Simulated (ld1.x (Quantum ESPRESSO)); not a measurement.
# Pseudopotential generation for Ni: TM, PBEsol

Task: generate the file, and judge it by its errors in other configurations, its logarithmic derivatives, its ghosts and its cutoff.

Method: ld1.x (Quantum ESPRESSO) 7.5, PBEsol, scalar-relativistic.

## 1. The design

Typed settings, in words:

| Quantity | Value |
| --- | --- |
| element | nickel (Ni, Z = 28) |
| type | norm-conserving Troullier–Martins (Kleinman–Bylander form) |
| frozen core | [Ar] |
| valence charge | 10 |
| reference configuration | 3d8 4s2 4p0 |
| partial waves | 4s (bound): rc 2.30 bohr; 4p (bound, empty): rc 2.70 bohr; 3d (bound): rc 1.55 bohr |
| local potential | all-electron potential smoothed inside 1.85 bohr (lloc = -2) |
| core correction | a·sin(br)/r model core inside 1.55 bohr |

The nodes and maxima of the atom's own shells, from an earlier all-electron run, set the scale for the radii.

All-electron outer shells of the reference configuration (PBEsol, scalar-relativistic, ld1.x):

| shell | level (eV) | outermost node (bohr) | outermost maximum (bohr) |
| --- | --- | --- | --- |
| 3s | -110.78 | 0.30 | 0.64 |
| 3p | -71.25 | 0.27 | 0.65 |
| 3d | -8.90 | – | 0.63 |
| 4s | -5.66 | 0.92 | 2.24 |
| 4p | -1.19 | 1.00 | 3.14 |

## 2. Generation

File Ni.in:

```
 &input
   title='Ni', zed=28., rel=1, dft='PBESOL', iswitch=3,
   config='[Ar] 3d8 4s2 4p0',
   nld=3, rlderiv=2.95, eminld=-3.0, emaxld=5.0, deld=0.02
 /
 &inputp
   pseudotype=2, tm=.true., lloc=-2, rcloc=1.85,
   nlcc=.true., rcore=1.55,
   file_pseudopw='Ni.UPF', file_wfcaegen='ae.wfc', file_wfcncgen='nc.wfc', file_beta='beta', file_chi='chi'
 /
3
4S  1  0   2.00   0.00  2.30  2.30  0.0
4P  2  1   0.00   0.00  2.70  2.70  0.0
3D  3  2   8.00   0.00  1.55  1.55  0.0
 &test
   configts(1)='3d8 4s2 4p0'
 /
```

On the command line:

```sh
$ ld1.x < Ni.in > Ni.out
```

The output, Ni.out (without the banner and most projector matrices):

```text
     Program LD1 v.7.5
     --------------------------- All-electron run ----------------------------

     Ni
     scalar relativistic calculation

     atomic number is 28.00
     dft =PBESOL   lsd =0 sic =0 latt =0  beta=0.20 tr2=1.0E-14
     Exchange-correlation= PBESOL
                           (   1   4  10   8   0   0   0)
     mesh =1195 r(mesh) =  98.77016 a.u. xmin = -7.00 dx = 0.01250
     1 Ry =  13.60569312 eV, c = 137.03599908

     n l     nl                  e(Ry)          e(Ha)          e(eV)
     1 0     1S 1( 2.00)      -603.0081      -301.5041     -8204.3437
     2 0     2S 1( 2.00)       -72.0919       -36.0459      -980.8602
     2 1     2P 1( 6.00)       -62.0452       -31.0226      -844.1684
     3 0     3S 1( 2.00)        -8.1420        -4.0710      -110.7772
     3 1     3P 1( 6.00)        -5.2371        -2.6186       -71.2545
     3 2     3D 1( 8.00)        -0.6542        -0.3271        -8.9004
     4 0     4S 1( 2.00)        -0.4162        -0.2081        -5.6621
     4 1     4P 1( 0.00)        -0.0876        -0.0438        -1.1922

     final scf error:  5.1E-15 reached in  39 iterations

     Etot =   -3038.473244 Ry,   -1519.236622 Ha,  -41340.534517 eV

     Ekin =    3080.334450 Ry,    1540.167225 Ha,   41910.085242 eV
     Encl =   -7295.645835 Ry,   -3647.822917 Ha,  -99262.318363 eV
     Eh   =    1300.641018 Ry,     650.320509 Ha,   17696.122551 eV
     Exc  =    -123.802877 Ry,     -61.901438 Ha,   -1684.423945 eV

     normalization and overlap integrals

     s(1S/1S) =  1.000000  <r> =   0.0541  <r2> =    0.0039  r(max) =   0.0353
     s(2S/2S) =  1.000000  <r> =   0.2451  <r2> =    0.0709  r(max) =   0.2055
     s(2P/2P) =  1.000000  <r> =   0.2154  <r2> =    0.0570  r(max) =   0.1641
     s(3S/3S) =  1.000000  <r> =   0.7406  <r2> =    0.6339  r(max) =   0.6410
     s(3P/3P) =  1.000000  <r> =   0.7790  <r2> =    0.7171  r(max) =   0.6491
     s(3D/3D) =  1.000000  <r> =   1.0113  <r2> =    1.3894  r(max) =   0.6252
     s(4S/4S) =  1.000000  <r> =   2.7945  <r2> =    9.1358  r(max) =   2.2374
     s(4P/4P) =  1.000000  <r> =   4.3319  <r2> =   22.9842  r(max) =   3.1355

     ------------------------ End of All-electron run ------------------------

     --------------------- Generating NC pseudopotential ---------------------

      Generating local potential from pseudized AE potential:
      Matching radius rcloc =   1.8500
      Enforcing V''(0)=0 (lloc=-2)

      Local pseudo, rcloc= 1.855 Estimated cut-off energy=     9.40 Ry

      Computing core charge for nlcc:

       r > 1.56 : true rho core
       r < 1.56 : rho core = a sin(br)/r    a=   1.26  b=   1.78

      Integrated core pseudo-charge :   1.34

      Wfc   4S  rcut= 2.323  Using Troullier-Martins method

      Wfc   4P  rcut= 2.699  Using Troullier-Martins method

      Wfc   3D  rcut= 1.557  Using Troullier-Martins method

     ------------------- End of pseudopotential generation -------------------

     [... the all-electron block is printed once more ...]


     Computing logarithmic derivative in   2.96408
     Computing logarithmic derivative in   2.96408
     Computing the partial wave expansion
     R is outside the sphere for l=    0 j= 0.00
     R is outside the sphere for l=    1 j= 0.00
     R is outside the sphere for l=    2 j= 0.00

     ---------------------- Testing the pseudopotential ----------------------

     Ni
     scalar relativistic calculation

     atomic number is 28.00   valence charge is 10.00
     dft =PBESOL   lsd =0 sic =0 latt =0  beta=0.20 tr2=1.0E-14
     mesh =1195 r(mesh) =  98.77016 xmin = -7.00 dx = 0.01250

     n l     nl             e AE (Ry)        e PS (Ry)    De AE-PS (Ry)
     3 2     3D   1( 8.00)       -0.65417       -0.65417        0.00000
     1 0     4S   1( 2.00)       -0.41616       -0.41616        0.00000
     2 1     4P   1( 0.00)       -0.08762       -0.08762       -0.00000

     eps = 3.6E-15  iter =  6

     Etot =   -3038.473244 Ry,   -1519.236622 Ha,  -41340.534517 eV
     Etotps =   -74.830742 Ry,     -37.415371 Ha,   -1018.124107 eV

     Ekin =     103.504588 Ry,      51.752294 Ha,    1408.251661 eV
     Encl =    -153.761448 Ry,     -76.880724 Ha,   -2092.031078 eV
     Ehrt =      70.867901 Ry,      35.433951 Ha,     964.206918 eV
     Ecxc =     -14.273803 Ry,      -7.136902 Ha,    -194.204988 eV
     (Ecc =      -0.983567 Ry,      -0.491783 Ha,     -13.382107 eV)
     Epseu=     -81.167979 Ry,     -40.583990 Ha,   -1104.346620 eV

     ---------------------- End of pseudopotential test ----------------------
```

Run time: 1.4 s. Hardware: 1 thread of Neoverse-V1, shared host. (Generation and the later configuration tests together.)

Partial waves on a coarse radial grid (AE all-electron, PS pseudo):

```tsv
r (bohr)	4s AE	4s PS
0.135	0.1510	0.0221
0.270	0.0423	0.0453
0.405	-0.1874	0.0711
0.540	-0.2760	0.1007
0.675	-0.2309	0.1356
0.810	-0.1137	0.1770
0.945	0.0280	0.2259
1.080	0.1671	0.2823
1.215	0.2906	0.3449
1.350	0.3939	0.4108
1.485	0.4764	0.4755
1.620	0.5396	0.5338
1.755	0.5858	0.5812
1.890	0.6173	0.6153
2.025	0.6365	0.6360
2.160	0.6454	0.6454
2.295	0.6459	0.6459
2.430	0.6395	0.6395
2.565	0.6277	0.6277
2.700	0.6116	0.6116
2.835	0.5922	0.5922
2.970	0.5702	0.5702
3.105	0.5466	0.5466
3.240	0.5217	0.5217
3.375	0.4962	0.4962
3.510	0.4704	0.4704
```

## 3. Testing the new file in other configurations

File Ni.test.in:

```
 &input
   title='Ni', zed=28., rel=1, dft='PBESOL', iswitch=2,
   config='[Ar] 3d8 4s2 4p0'
 /
 &test
   file_pseudo='Ni.UPF', nconf=8,
   configts(1)='3d8 4s2 4p0',
   configts(2)='3d8 4s1 4p0',
   configts(3)='3d8 4s0 4p0',
   configts(4)='3d7 4s0 4p0',
   configts(5)='3d8 4s0 4p2',
   configts(6)='3d6 4s0 4p0',
   configts(7)='3d9 4s0 4p0',
   configts(8)='3d9 4s1 4p0'
 /
```

On the command line:

```sh
$ ld1.x < Ni.test.in > Ni.test.out
```

Ni.test.out, the pseudopotential blocks:

```text
     ---------------------- Testing the pseudopotential ----------------------

     Ni
     scalar relativistic calculation

     atomic number is 28.00   valence charge is 10.00
     dft =PBESOL   lsd =0 sic =0 latt =0  beta=0.20 tr2=1.0E-14
     mesh =1195 r(mesh) =  98.77016 xmin = -7.00 dx = 0.01250

     n l     nl             e AE (Ry)        e PS (Ry)    De AE-PS (Ry)
     3 2     3D   1( 8.00)       -0.65417       -0.65417        0.00000
     1 0     4S   1( 2.00)       -0.41616       -0.41616        0.00000
     2 1     4P   1( 0.00)       -0.08762       -0.08762       -0.00000

     eps = 1.8E-15  iter =  6

     Etot =   -3038.473244 Ry,   -1519.236622 Ha,  -41340.534517 eV
     Etotps =   -74.830741 Ry,     -37.415371 Ha,   -1018.124103 eV

     Ekin =     103.504589 Ry,      51.752294 Ha,    1408.251671 eV
     Encl =    -153.761449 Ry,     -76.880724 Ha,   -2092.031084 eV
     Ehrt =      70.867902 Ry,      35.433951 Ha,     964.206923 eV
     Ecxc =     -14.273803 Ry,      -7.136902 Ha,    -194.204989 eV
     (Ecc =      -0.983567 Ry,      -0.491783 Ha,     -13.382107 eV)
     Epseu=     -81.167980 Ry,     -40.583990 Ha,   -1104.346624 eV

     ---------------------- End of pseudopotential test ----------------------

     ---------------------- Testing the pseudopotential ----------------------

     Ni
     scalar relativistic calculation

     atomic number is 28.00   valence charge is 10.00
     dft =PBESOL   lsd =0 sic =0 latt =0  beta=0.20 tr2=1.0E-14
     mesh =1195 r(mesh) =  98.77016 xmin = -7.00 dx = 0.01250

     n l     nl             e AE (Ry)        e PS (Ry)    De AE-PS (Ry)
     3 2     3D   1( 8.00)       -1.31961       -1.31661       -0.00300
     1 0     4S   1( 1.00)       -0.96845       -0.96917        0.00072
     2 1     4P   1( 0.00)       -0.55314       -0.55386        0.00072

     eps = 6.6E-15  iter =  8

     Etot =   -3037.787020 Ry,   -1518.893510 Ha,  -41331.197968 eV
     Etotps =   -74.144205 Ry,     -37.072103 Ha,   -1008.783304 eV
     dEtot_ae =       0.686224 Ry
     dEtot_ps =       0.686536 Ry,   Delta E=      -0.000312 Ry

     Ekin =     104.335120 Ry,      52.167560 Ha,    1419.551631 eV
     Encl =    -146.994875 Ry,     -73.497438 Ha,   -1999.967166 eV
     Ehrt =      64.621477 Ry,      32.310739 Ha,     879.219991 eV
     Ecxc =     -13.884314 Ry,      -6.942157 Ha,    -188.905718 eV
     (Ecc =      -0.983567 Ry,      -0.491783 Ha,     -13.382107 eV)
     Epseu=     -82.221614 Ry,     -41.110807 Ha,   -1118.682042 eV

     ---------------------- End of pseudopotential test ----------------------

     ---------------------- Testing the pseudopotential ----------------------

     Ni
     scalar relativistic calculation

     atomic number is 28.00   valence charge is 10.00
     dft =PBESOL   lsd =0 sic =0 latt =0  beta=0.20 tr2=1.0E-14
     mesh =1195 r(mesh) =  98.77016 xmin = -7.00 dx = 0.01250

     n l     nl             e AE (Ry)        e PS (Ry)    De AE-PS (Ry)
     3 2     3D   1( 8.00)       -2.08291       -2.07979       -0.00312
     1 0     4S   1( 0.00)       -1.57641       -1.58079        0.00438
     2 1     4P   1( 0.00)       -1.08772       -1.09240        0.00467

     eps = 1.6E-16  iter =  7

     Etot =   -3036.518386 Ry,   -1518.259193 Ha,  -41313.937317 eV
     Etotps =   -72.873303 Ry,     -36.436652 Ha,    -991.491801 eV
     dEtot_ae =       1.954858 Ry
     dEtot_ps =       1.957438 Ry,   Delta E=      -0.002580 Ry

     Ekin =     105.531646 Ry,      52.765823 Ha,    1435.831195 eV
     Encl =    -139.128275 Ry,     -69.564137 Ha,   -1892.936613 eV
     Ehrt =      58.097138 Ry,      29.048569 Ha,     790.451832 eV
     Ecxc =     -13.481638 Ry,      -6.740819 Ha,    -183.427036 eV
     (Ecc =      -0.983567 Ry,      -0.491783 Ha,     -13.382107 eV)
     Epseu=     -83.892174 Ry,     -41.946087 Ha,   -1141.411179 eV

     ---------------------- End of pseudopotential test ----------------------

     ---------------------- Testing the pseudopotential ----------------------

     Ni
     scalar relativistic calculation

     atomic number is 28.00   valence charge is 10.00
     dft =PBESOL   lsd =0 sic =0 latt =0  beta=0.20 tr2=1.0E-14
     mesh =1195 r(mesh) =  98.77016 xmin = -7.00 dx = 0.01250

     n l     nl             e AE (Ry)        e PS (Ry)    De AE-PS (Ry)
     3 2     3D   1( 7.00)       -3.45662       -3.49356        0.03695  !
     1 0     4S   1( 0.00)       -2.43992       -2.46030        0.02039  !
     2 1     4P   1( 0.00)       -1.84973       -1.86259        0.01286  !

     eps = 2.3E-15  iter =  7

     Etot =   -3033.766837 Ry,   -1516.883419 Ha,  -41276.500594 eV
     Etotps =   -70.106234 Ry,     -35.053117 Ha,    -953.843912 eV
     dEtot_ae =       4.706407 Ry
     dEtot_ps =       4.724507 Ry,   Delta E=      -0.018100 Ry

     Ekin =      99.376697 Ry,      49.688348 Ha,    1352.088837 eV
     Encl =    -124.984893 Ry,     -62.492447 Ha,   -1700.506100 eV
     Ehrt =      47.175138 Ry,      23.587569 Ha,     641.850446 eV
     Ecxc =     -12.183604 Ry,      -6.091802 Ha,    -165.766372 eV
     (Ecc =      -0.983567 Ry,      -0.491783 Ha,     -13.382107 eV)
     Epseu=     -79.489572 Ry,     -39.744786 Ha,   -1081.510723 eV

     ---------------------- End of pseudopotential test ----------------------

     ---------------------- Testing the pseudopotential ----------------------

     Ni
     scalar relativistic calculation

     atomic number is 28.00   valence charge is 10.00
     dft =PBESOL   lsd =0 sic =0 latt =0  beta=0.20 tr2=1.0E-14
     mesh =1195 r(mesh) =  98.77016 xmin = -7.00 dx = 0.01250

     n l     nl             e AE (Ry)        e PS (Ry)    De AE-PS (Ry)
     3 2     3D   1( 8.00)       -0.91605       -0.91643        0.00039
     1 0     4S   1( 0.00)       -0.57760       -0.57777        0.00017
     2 1     4P   1( 2.00)       -0.20744       -0.20733       -0.00012

     eps = 9.1E-15  iter = 10

     Etot =   -3037.771887 Ry,   -1518.885944 Ha,  -41330.992073 eV
     Etotps =   -74.129060 Ry,     -37.064530 Ha,   -1008.577238 eV
     dEtot_ae =       0.701357 Ry
     dEtot_ps =       0.701682 Ry,   Delta E=      -0.000325 Ry

     Ekin =     105.107712 Ry,      52.553856 Ha,    1430.063279 eV
     Encl =    -150.950463 Ry,     -75.475231 Ha,   -2053.785674 eV
     Ehrt =      68.425220 Ry,      34.212610 Ha,     930.972547 eV
     Ecxc =     -14.062447 Ry,      -7.031224 Ha,    -191.329343 eV
     (Ecc =      -0.983567 Ry,      -0.491783 Ha,     -13.382107 eV)
     Epseu=     -82.649082 Ry,     -41.324541 Ha,   -1124.498047 eV

     ---------------------- End of pseudopotential test ----------------------

     ---------------------- Testing the pseudopotential ----------------------

     Ni
     scalar relativistic calculation

     atomic number is 28.00   valence charge is 10.00
     dft =PBESOL   lsd =0 sic =0 latt =0  beta=0.20 tr2=1.0E-14
     mesh =1195 r(mesh) =  98.77016 xmin = -7.00 dx = 0.01250

     n l     nl             e AE (Ry)        e PS (Ry)    De AE-PS (Ry)
     3 2     3D   1( 6.00)       -5.02992       -5.11305        0.08312  !
     1 0     4S   1( 0.00)       -3.40905       -3.49299        0.08394  !
     2 1     4P   1( 0.00)       -2.72761       -2.77398        0.04637  !

     eps = 2.4E-15  iter =  7

     Etot =   -3029.539189 Ry,   -1514.769595 Ha,  -41218.980514 eV
     Etotps =   -65.817701 Ry,     -32.908851 Ha,    -895.495448 eV
     dEtot_ae =       8.934054 Ry
     dEtot_ps =       9.013040 Ry,   Delta E=      -0.078985 Ry

     Ekin =      90.611738 Ry,      45.305869 Ha,    1232.835496 eV
     Encl =    -109.220085 Ry,     -54.610042 Ha,   -1486.014953 eV
     Ehrt =      36.273090 Ry,      18.136545 Ha,     493.520525 eV
     Ecxc =     -10.658716 Ry,      -5.329358 Ha,    -145.019215 eV
     (Ecc =      -0.983567 Ry,      -0.491783 Ha,     -13.382107 eV)
     Epseu=     -72.823728 Ry,     -36.411864 Ha,    -990.817300 eV

     ---------------------- End of pseudopotential test ----------------------

     ---------------------- Testing the pseudopotential ----------------------

     Ni
     scalar relativistic calculation

     atomic number is 28.00   valence charge is 10.00
     dft =PBESOL   lsd =0 sic =0 latt =0  beta=0.20 tr2=1.0E-14
     mesh =1195 r(mesh) =  98.77016 xmin = -7.00 dx = 0.01250

     n l     nl             e AE (Ry)        e PS (Ry)    De AE-PS (Ry)
     3 2     3D   1( 9.00)       -0.95142       -0.93475       -0.01666  !
     1 0     4S   1( 0.00)       -0.83906       -0.84605        0.00699  !
     2 1     4P   1( 0.00)       -0.46406       -0.47059        0.00653  !

     eps = 4.1E-15  iter = 12

     Etot =   -3038.012846 Ry,   -1519.006423 Ha,  -41334.270486 eV
     Etotps =   -74.355322 Ry,     -37.177661 Ha,   -1011.655687 eV
     dEtot_ae =       0.460398 Ry
     dEtot_ps =       0.475420 Ry,   Delta E=      -0.015022 Ry

     Ekin =     108.945864 Ry,      54.472932 Ha,    1482.283998 eV
     Encl =    -150.905479 Ry,     -75.452740 Ha,   -2053.173640 eV
     Ehrt =      68.068889 Ry,      34.034445 Ha,     926.124421 eV
     Ecxc =     -14.459988 Ry,      -7.229994 Ha,    -196.738157 eV
     (Ecc =      -0.983567 Ry,      -0.491783 Ha,     -13.382107 eV)
     Epseu=     -86.004608 Ry,     -43.002304 Ha,   -1170.152309 eV

     ---------------------- End of pseudopotential test ----------------------

     ---------------------- Testing the pseudopotential ----------------------

     Ni
     scalar relativistic calculation

     atomic number is 28.00   valence charge is 10.00
     dft =PBESOL   lsd =0 sic =0 latt =0  beta=0.20 tr2=1.0E-14
     mesh =1195 r(mesh) =  98.77016 xmin = -7.00 dx = 0.01250

     n l     nl             e AE (Ry)        e PS (Ry)    De AE-PS (Ry)
     3 2     3D   1( 9.00)       -0.34286       -0.33184       -0.01102  !
     1 0     4S   1( 1.00)       -0.33024       -0.33492        0.00467
     2 1     4P   1( 0.00)       -0.05116       -0.05349        0.00233

     eps = 8.6E-15  iter = 14

     Etot =   -3038.591457 Ry,   -1519.295729 Ha,  -41342.142892 eV
     Etotps =   -74.939846 Ry,     -37.469923 Ha,   -1019.608550 eV
     dEtot_ae =      -0.118213 Ry
     dEtot_ps =      -0.109105 Ry,   Delta E=      -0.009109 Ry

     Ekin =     107.555962 Ry,      53.777981 Ha,    1463.373414 eV
     Encl =    -157.107897 Ry,     -78.553948 Ha,   -2137.561831 eV
     Ehrt =      73.837208 Ry,      36.918604 Ha,    1004.606387 eV
     Ecxc =     -14.738873 Ry,      -7.369437 Ha,    -200.532586 eV
     (Ecc =      -0.983567 Ry,      -0.491783 Ha,     -13.382107 eV)
     Epseu=     -84.486246 Ry,     -42.243123 Ha,   -1149.493933 eV

     ---------------------- End of pseudopotential test ----------------------
```

Energies count from the reference configuration 3d8 4s2 4p0; the error is all-electron less pseudo.

| valence configuration | charge | ΔE all-electron (eV) | error AE − PS (meV) |
| --- | --- | --- | --- |
| 3d8 4s1 4p0 | +1 | 9.337 | -4.2 |
| 3d8 4s0 4p0 | +2 | 26.597 | -35 |
| 3d7 4s0 4p0 | +3 | 64.034 | -246 |
| 3d8 4s0 4p2 | 0 | 9.542 | -4.4 |
| 3d6 4s0 4p0 | +4 | 121.554 | -1075 |
| 3d9 4s0 4p0 | +1 | 6.264 | -204 |
| 3d9 4s1 4p0 | 0 | -1.608 | -124 |

## 4. Does it scatter like the atom?

Taken from the files of the generation run. The phase is arctan(r·u′/u) with u = r·R, unwrapped, with energies in Ry. A pole is an energy at which the radial function vanishes at the test radius. The pseudo phase is shifted by a multiple of π to meet the all-electron one at the reference energy. Levels narrower than the energy grid can be missing from the poles. The last column is the largest difference on the grid between −1 and +1 Ry.

```tsv
channel	radius (bohr)	reference (Ry)	poles AE	poles PS	window around the reference with phases within 0.05 rad (Ry)	largest difference near zero (rad)
s	2.96	-0.42	0.52	0.49, 3.38	below 1.5	0.012
p	2.96	-0.09	1.38	1.32	below 2.2	0.007
d	2.96	-0.65	-0.61, 2.97	-0.61, 3.26	below 0.7	0.081
```

Phases (rad) along the scan:

```tsv
E (Ry)	d AE	d PS	p AE	p PS
-3.00	1.382	1.382	1.363	1.362
-2.52	1.365	1.365	1.341	1.340
-2.04	1.344	1.344	1.310	1.309
-1.56	1.312	1.312	1.262	1.262
-1.08	1.248	1.249	1.179	1.178
-0.60	-1.606	-1.605	0.988	0.986
-0.12	-1.918	-1.914	0.254	0.254
0.36	-2.102	-2.086	-1.065	-1.069
0.84	-2.603	-2.523	-1.424	-1.431
1.32	-3.848	-3.691	-1.558	-1.571
1.80	-4.402	-4.336	-1.642	-1.665
2.28	-4.587	-4.545	-1.717	-1.771
2.76	-4.681	-4.645	-1.813	-1.981
3.24	-4.748	-4.710	-1.992	-3.024
3.72	-4.810	-4.761	-2.551	-4.316
4.20	-4.883	-4.810	-3.885	-4.555
4.68	-5.006	-4.869	-4.362	-4.650
```

## 5. Cutoff and ghost test in a Bessel basis

This step uses the generator's waves and projectors in a separate script. Basis: spherical Bessel functions vanishing at 20 bohr, q² up to the cutoff; potential fixed at the reference.

All-electron valence levels (Ry): 4s -0.4162, 4p -0.0876, 3d -0.6542. The lowest levels of each channel (Ry) by cutoff; the last column sums, over occupied levels, occupation times the distance from the level at 400 Ry. A positive value at high cutoff is not a bound level.

```tsv
cutoff (Ry)	s #1	p #1	d #1	f #1	Σ f·Δε (mRy)
8	-0.4122	-0.0871	0.0638	0.1135	5751.9
15	-0.4142	-0.0876	0.0637	0.1135	5747.1
25	-0.4159	-0.0876	0.0636	0.1135	5742.3
35	-0.4161	-0.0876	0.0630	0.1135	5737.8
50	-0.4162	-0.0876	-0.0839	0.1135	4562.3
70	-0.4162	-0.0876	-0.5423	0.1135	895.2
100	-0.4162	-0.0876	-0.6504	0.1135	29.9
110	-0.4162	-0.0876	-0.6531	0.1135	8.6
120	-0.4162	-0.0876	-0.6537	0.1135	3.7
180	-0.4162	-0.0876	-0.6540	0.1135	1.3
200	-0.4162	-0.0876	-0.6541	0.1135	0.5
260	-0.4162	-0.0876	-0.6542	0.1135	0.0
400	-0.4162	-0.0876	-0.6542	0.1135	0.0
```

The sum stays within 10 mRy from 110 Ry and within 1 mRy from 200 Ry. The sum leaves out empty levels, which can need more. Ghost test: no level below the all-electron spectrum of its channel (s, p, d, f tested).

## 6. Summary of results

| quantity | value |
| --- | --- |
| cutoffs for 10 and 1 mRy, occupied levels | 110 Ry and 200 Ry |
| bound ghosts | none found |
| largest test error (AE − PS) | -1075 meV, for 3d6 4s0 4p0 |
| largest phase difference near zero energy, channels read | 0.081 rad |

By total energies transferability is poor: the largest error is 1075 meV on 121.6 eV, for 3d6 4s0 4p0. That test lies far up in energy; among those under 40 eV, nearer to bonding, the largest error is 204 meV. By its cutoff, 110 Ry for the looser tolerance, it is hard. The slowest occupied level is 3d: taken alone it needs 120 Ry to come within 1 mRy, against 21 Ry for 4s. No bound ghost shows below the valence levels. Of the channels read, d scatters worst near zero energy, by up to 0.08 rad.
